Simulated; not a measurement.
Consider vertical energies of changing the electron count of C2H5FGeO, SMILES [F][GeH]1[CH2]O[CH2]1 (the DFT code, driven from Python).

Script `ip_c2h5fgeo.py`:
```python
'''Vertical ionisation energy of C2H5FGeO.'''

import dft as az


def total_energy(molecule, charge=0, unpaired=0):
    calc = (
        molecule.calculation()
        .basis(gaussian='cc-pVDZ')
        .functional('b3lyp')
    )
    if charge:
        calc = calc.charge(charge)
    if unpaired:
        calc = calc.spin('collinear', total=unpaired)
    return calc.run().report['free_energy_ev']


def main() -> None:
    geometry_ang = [
        ('F', (-2.2432, 0.8083, -0.1718)),
        ('Ge', (-0.7963, 0.4322, 0.6287)),
        ('C', (-0.0281, -1.1755, -0.0839)),
        ('O', (1.1323, -0.5798, -0.796)),
        ('C', (0.7619, 0.7384, -0.4913)),
        ('H', (-0.618, 0.7013, 2.1477)),
        ('H', (0.4232, -1.8245, 0.7449)),
        ('H', (-0.6492, -1.6996, -0.7568)),
        ('H', (1.5923, 1.2245, 0.146)),
        ('H', (0.5083, 1.3235, -1.3647)),
    ]
    geometry = az.Crystal.molecule()
    for symbol, xyz in geometry_ang:
        geometry = geometry.atom(symbol, xyz)

    # delta-SCF style differences, no relaxation
    parent = total_energy(geometry, 0, 0)
    cation = total_energy(geometry, 1, 1)
    print(f'E(N)   = {parent:.5f} eV')
    print(f'E(N-1) = {cation:.5f} eV  (1 unpaired)')
    print(f'vertical ionisation energy {cation - parent:.3f} eV')


if __name__ == '__main__':
    main()
```

What does it cost to change the electron count at this fixed geometry?

At this unrelaxed geometry removing an electron costs 9.32 eV.

What the script printed:

Output of `python ip_c2h5fgeo.py`:
```text
E(N)   = -63436.64051 eV
E(N-1) = -63427.31728 eV  (1 unpaired)
vertical ionisation energy 9.323 eV
```

Caveats:
- Total energies depend on the basis set; only differences at equal settings carry meaning.
- The geometry is a force-field or estimated start, not a minimum of this method, and the basis set is short of its limit. All parts are taken at fixed geometry, without zero-point energy. At an unrelaxed start these energies can be a whole eV from those at the minimum, and a small affinity can change sign.
- b3lyp holds the VWN-RPA fit, as in Gaussian; the form of ORCA and Turbomole is b3lyp5.
- Finished in 32 s on 1 thread of Arm Neoverse V1 (shared host), peak memory 0.42 GiB.
